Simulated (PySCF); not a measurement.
# C₅H₉Si+: a tour of settings

Which settings matter for C₅H₉Si+ (`C#CC[Si+](C)C`), and how do bad ones show?

Programs: PySCF 2.14.0, with density-fitted response routines of our own. Each step states its level of theory. These are calculated values for one molecule in the gas phase, unless marked as measured. Atoms are numbered from 0 throughout.

**1. The starting structure**

15 atoms, charge 1, multiplicity 1; geometry from: GFN2-xTB.

Bonds of the start (Å): C0–C1 1.20, C1–C2 1.46, C2–Si3 1.90, Si3–C4 1.88, Si3–C5 1.88, C0–H6 1.05, C2–H7 1.10, C2–H8 1.10, C4–H9 1.09, C4–H10 1.09, C4–H11 1.09, C5–H12 1.09, C5–H13 1.09, C5–H14 1.09.

**2. Spin-spin couplings: revPBE/Sadlej pVTZ**

Job settings and geometry (Å):

```
{"job": {"kind": "j", "xc": "revPBE", "basis": "Sadlej pVTZ"}, "charge": 1, "multiplicity": 1}
C      3.033588     0.900381     0.152268
C      2.197329     0.088084    -0.115133
C      1.189386    -0.913431    -0.430132
Si    -0.566816    -0.199952    -0.326454
C     -0.831862     1.630069    -0.655033
C     -1.986294    -1.346564     0.128185
H      3.791005     1.590088     0.381846
H      1.312177    -1.758998     0.256507
H      1.391027    -1.295430    -1.437464
H     -1.839304     1.840901    -1.014882
H     -0.123291     2.011876    -1.391833
H     -0.684374     2.213945     0.254058
H     -2.536610    -0.968391     0.989933
H     -2.701526    -1.429201    -0.689733
H     -1.648848    -2.355388     0.370300
```

Level: revPBE/Sadlej pVTZ indirect spin-spin coupling, non-relativistic, gas phase.

On the command line:

```console
> OMP_NUM_THREADS=1 python probes_run.py task.json out
```

One launch serves the whole session: the jobs run in the order shown.

The program printed:

```text
coarse grid: 12640 points
cycle   1  E = -484.8676090126  dE =  6.379e-01  |g| = 7.111e-01  |ddm| = 4.678e+01
cycle   2  E = -483.4034941127  dE =  1.464e+00  |g| = 1.748e+00  |ddm| = 1.616e+01
cycle   3  E = -484.9070828043  dE = -1.504e+00  |g| = 5.530e-01  |ddm| = 8.914e+00
cycle   4  E = -485.0048372876  dE = -9.775e-02  |g| = 1.372e-01  |ddm| = 2.882e+00
cycle   5  E = -485.0021296321  dE =  2.708e-03  |g| = 1.981e-01  |ddm| = 1.892e+00
cycle   6  E = -485.0121538117  dE = -1.002e-02  |g| = 4.112e-02  |ddm| = 6.261e-01
cycle   7  E = -485.0125642608  dE = -4.104e-04  |g| = 1.306e-02  |ddm| = 2.325e-01
cycle   8  E = -485.0126087892  dE = -4.453e-05  |g| = 3.196e-03  |ddm| = 1.029e-01
cycle   9  E = -485.0126117361  dE = -2.947e-06  |g| = 6.523e-04  |ddm| = 2.405e-02
final grid: 116320 points
cycle  10  E = -485.0225423624  dE = -3.997e-05  |g| = 1.107e-02  |ddm| = 7.245e-01
cycle  11  E = -485.0225133287  dE =  2.903e-05  |g| = 1.524e-02  |ddm| = 1.852e-01
cycle  12  E = -485.0225745685  dE = -6.124e-05  |g| = 9.883e-04  |ddm| = 9.986e-02
cycle  13  E = -485.0225748000  dE = -2.316e-07  |g| = 4.713e-04  |ddm| = 7.978e-03
cycle  14  E = -485.0225748420  dE = -4.192e-08  |g| = 2.490e-04  |ddm| = 2.085e-03
cycle  15  E = -485.0225748590  dE = -1.706e-08  |g| = 3.169e-05  |ddm| = 1.039e-03
cycle  16  E = -485.0225748593  dE = -2.325e-10  |g| = 1.077e-05  |ddm| = 2.850e-04
converged SCF energy = -485.0225748593

Indirect spin-spin couplings (Hz)
  i      j    bonds     total        FC       PSO       DSO        SD
  0 C    1 C    1    186.260   181.965     4.189     0.106         -
  0 C    2 C    2     12.706    13.095    -0.251    -0.139         -
  0 C    3 Si   3     -3.072    -3.754     0.818     0.036    -0.172
  0 C    5 C    4      0.502     0.546     0.012    -0.057         -
  0 C    6 H    1    250.115   251.237    -1.631     0.510         -
  0 C    7 H    3      1.947     1.900     0.470    -0.423         -
  0 C    8 H    3      2.454     2.389     0.493    -0.427         -
  0 C   12 H    5      0.214     0.286     0.107    -0.179         -
  0 C   13 H    5     -0.156    -0.072     0.150    -0.234         -
  1 C    2 C    1     60.864    62.233    -1.599     0.230         -
  1 C    3 Si   2      6.887     6.180     0.413    -0.022     0.316
  1 C    4 C    3      0.114     0.135    -0.047     0.026         -
  1 C    5 C    3      1.519     1.591    -0.022    -0.050         -
  1 C    6 H    2     49.083    46.022     4.261    -1.200         -
  1 C    7 H    2     -8.910    -8.883     0.025    -0.053         -
  1 C    8 H    2    -12.455   -12.408    -0.001    -0.046         -
  1 C    9 H    4      0.281     0.356     0.153    -0.228         -
  1 C   10 H    4      0.205     0.099    -0.103     0.209         -
  1 C   12 H    4      1.074     1.171     0.081    -0.177         -
  1 C   13 H    4     -0.616    -0.493     0.117    -0.240         -
  2 C    3 Si   1    -21.850   -27.084     5.760    -0.094    -0.433
  2 C    4 C    2      2.798     3.127    -0.294    -0.034         -
  2 C    5 C    2      4.593     4.946    -0.324    -0.029         -
  2 C    6 H    3      3.463     3.549     0.395    -0.480         -
  2 C    7 H    1    121.677   120.055     0.767     0.855         -
  2 C    8 H    1    117.724   116.018     0.840     0.865         -
  2 C    9 H    3      3.568     3.805     0.119    -0.357         -
  2 C   10 H    3     -0.075     0.016    -0.100     0.009         -
  2 C   11 H    3     -0.348    -0.204     0.030    -0.174         -
  2 C   12 H    3      2.244     2.442     0.080    -0.278         -
  2 C   13 H    3      0.989     1.159     0.080    -0.249         -
  2 C   14 H    3      0.481     0.537    -0.131     0.075         -
  3 Si   4 C    1    -23.336   -29.545     6.545    -0.073    -0.264
  3 Si   5 C    1    -13.887   -20.127     6.584    -0.070    -0.275
  3 Si   6 H    4      5.283     4.741     0.229     0.174     0.139
  3 Si   7 H    2      0.158    -0.445     0.638     0.094    -0.130
  3 Si   8 H    2     -2.827    -2.297    -0.078     0.087    -0.540
  3 Si   9 H    2      1.243    -0.030     1.227     0.136    -0.091
  3 Si  10 H    2      3.404     2.275     1.121     0.121    -0.112
  3 Si  11 H    2     -0.766    -0.578     0.215     0.115    -0.518
  3 Si  12 H    2      1.263     0.818     0.614     0.129    -0.297
  3 Si  13 H    2     -1.967    -2.134     0.439     0.129    -0.402
  3 Si  14 H    2      4.523     2.882     1.529     0.142    -0.030
  4 C    5 C    2      3.036     3.437    -0.352    -0.049         -
  4 C    7 H    3      2.354     2.588     0.142    -0.376         -
  4 C    8 H    3     -0.372    -0.237     0.065    -0.200         -
  4 C    9 H    1    117.690   116.105     0.980     0.605         -
  4 C   10 H    1    117.821   116.275     0.920     0.627         -
  4 C   11 H    1    114.557   112.873     1.048     0.636         -
  4 C   12 H    3     -0.622    -0.495    -0.039    -0.087         -
  4 C   13 H    3     -0.735    -0.602    -0.010    -0.123         -
  4 C   14 H    3      4.270     4.548     0.125    -0.403         -
  5 C    6 H    5     -0.435    -0.328     0.096    -0.203         -
  5 C    7 H    3     -0.471    -0.396    -0.090     0.015         -
  5 C    8 H    3     -0.378    -0.232     0.029    -0.175         -
  5 C    9 H    3     -0.250    -0.138    -0.084    -0.028         -
  5 C   10 H    3      3.238     3.489     0.124    -0.375         -
  5 C   11 H    3     -0.300    -0.147     0.066    -0.220         -
  5 C   12 H    1    114.527   112.866     1.056     0.605         -
  5 C   13 H    1    114.471   112.799     1.066     0.607         -
  5 C   14 H    1    119.019   117.486     0.943     0.591         -
  6 H    7 H    4     -2.748    -2.355     1.125    -1.518         -
  6 H    8 H    4     -3.794    -3.403     1.140    -1.531         -
  6 H    9 H    6     -0.274    -0.013     0.593    -0.854         -
  6 H   11 H    6     -0.217    -0.173     0.112    -0.156         -
  6 H   12 H    6     -0.436    -0.181     0.395    -0.650         -
  6 H   13 H    6     -0.262     0.052     0.498    -0.812         -
  6 H   14 H    6     -0.243     0.018     0.446    -0.707         -
  7 H    8 H    2    -20.785   -20.686     1.889    -1.988         -
  7 H    9 H    4     -1.044    -0.330     0.844    -1.558         -
  7 H   10 H    4     -0.236     0.298     0.805    -1.339         -
  7 H   11 H    4      1.586     2.071     0.593    -1.078         -
  7 H   12 H    4      0.245     0.488     0.371    -0.613         -
  7 H   13 H    4      0.781     1.137     0.587    -0.944         -
  7 H   14 H    4      0.405     0.021    -0.718     1.102         -
  8 H    9 H    4      0.301     0.796     0.596    -1.091         -
  8 H   12 H    4     -1.495    -0.884     0.811    -1.422         -
  8 H   13 H    4      3.108     3.382     0.298    -0.572         -
  9 H   10 H    2    -12.613   -12.382     2.283    -2.515         -
  9 H   11 H    2    -16.427   -16.229     2.276    -2.473         -
  9 H   12 H    4      0.326     0.310    -0.027     0.043         -
  9 H   13 H    4      0.421     0.301    -0.264     0.383         -
  9 H   14 H    4     -0.497     0.034     0.763    -1.294         -
 10 H   11 H    2    -17.039   -16.888     2.201    -2.352         -
 10 H   12 H    4     -0.268     0.312     0.780    -1.359         -
 10 H   14 H    4      0.322     1.026     0.800    -1.505         -
 11 H   12 H    4      0.911     0.987     0.032    -0.108         -
 11 H   13 H    4      1.434     1.873     0.654    -1.093         -
 11 H   14 H    4     -0.594     0.003     0.714    -1.311         -
 12 H   13 H    2    -17.348   -17.181     2.320    -2.487         -
 12 H   14 H    2    -13.831   -13.608     2.315    -2.537         -
 13 H   14 H    2    -14.522   -14.298     2.310    -2.533         -
```

It took 50 s on 1 thread of Arm Neoverse V2, shared host; peak memory 0.73 GiB.

The basis is not made for couplings: without tight functions at the nuclei these values are rough.

A choice of the couplings up to four bonds, sorted by the number of bonds, with means over like pairs; isotopes 13C, 1H, 29Si:

```csv
pair,bonds,J (Hz),Fermi contact (Hz)
C0–H6,1,250.1,251.2
C0–C1,1,186.3,182.0
C2–H7,1,119.7,118.0
C4–H9,1,116.3,114.7
C1–C2,1,60.9,62.2
C2–Si3,1,-21.9,-27.1
Si3–C4,1,-18.6,-24.8
C1–H6,2,49.1,46.0
H7–H8,2,-20.8,-20.7
H9–H10,2,-15.3,-15.1
C0–C2,2,12.7,13.1
C1–H7,2,-10.7,-10.6
C1–Si3,2,6.9,6.2
C2–C4,2,3.7,4.0
C4–C5,2,3.0,3.4
Si3–H7,2,-1.3,-1.4
C2–H6,3,3.5,3.5
C0–Si3,3,-3.1,-3.8
C0–H7,3,2.2,2.1
C2–H9,3,1.1,1.3
Si3–H6,4,5.3,4.7
H6–H7,4,-3.3,-2.9
```

The spin-dipole term was solved for some atoms only; pairs without it lack that part.

**3. Excited states and response: B97-D/STO-3G**

Same as in step 2 but for these lines:

```diff
@@ -1,2 +1,2 @@
-{"job": {"kind": "j", "xc": "revPBE", "basis": "Sadlej pVTZ"}, "charge": 1, "multiplicity": 1}
+{"job": {"kind": "uv", "xc": "B97-D", "basis": "STO-3G", "nstates": 1, "ntriplets": 0, "tda": false, "max_iter": 2, "scf": {"max_cycle": 80}}, "charge": 1, "multiplicity": 1}
 C      3.033588     0.900381     0.152268
```

With the program's defaults for keys left out, this is: TDDFT B97-D/STO-3G, vertical, gas phase, core orbitals frozen in the response.

The program printed:

```text
final grid: 116320 points
cycle   1  E = -479.2874553217  dE =  4.403e-01  |g| = 4.197e-01  |ddm| = 4.907e+00
cycle   2  E = -478.0084247684  dE =  1.279e+00  |g| = 1.138e+00  |ddm| = 3.330e+00
cycle   3  E = -479.3207311237  dE = -1.312e+00  |g| = 2.979e-01  |ddm| = 3.173e+00
cycle   4  E = -479.3521621549  dE = -3.143e-02  |g| = 1.241e-01  |ddm| = 3.802e-01
cycle   5  E = -479.3520322566  dE =  1.299e-04  |g| = 1.596e-01  |ddm| = 2.238e-01
cycle   6  E = -479.3602122757  dE = -8.180e-03  |g| = 2.661e-02  |ddm| = 2.021e-01
cycle   7  E = -479.3605021055  dE = -2.898e-04  |g| = 8.922e-03  |ddm| = 5.979e-02
cycle   8  E = -479.3605265311  dE = -2.443e-05  |g| = 1.745e-03  |ddm| = 1.480e-02
cycle   9  E = -479.3605277181  dE = -1.187e-06  |g| = 3.339e-04  |ddm| = 3.381e-03
cycle  10  E = -479.3605277718  dE = -5.371e-08  |g| = 6.675e-05  |ddm| = 8.293e-04
cycle  11  E = -479.3605277735  dE = -1.634e-09  |g| = 2.697e-05  |ddm| = 1.424e-04
cycle  12  E = -479.3605277737  dE = -2.392e-10  |g| = 9.028e-06  |ddm| = 5.244e-05
converged SCF energy = -479.3605277737

Static polarisability (au): isotropic 45.280, principal 25.032 40.355 70.452

Singlet excitations
state   eV       nm        f      main configurations
  1   2.0143    615.5   0.00099   H->L 0.89, H-1->L 0.11
```

It took 4.3 s on 1 thread of Arm Neoverse V2, shared host; peak memory 0.32 GiB.

**What went wrong.** The SCF converged, but the response equations did not within 2 iterations. Cure: allow more iterations. Numbers from the part that failed are no properties of the molecule.

(Continued in part 2 of 2.)
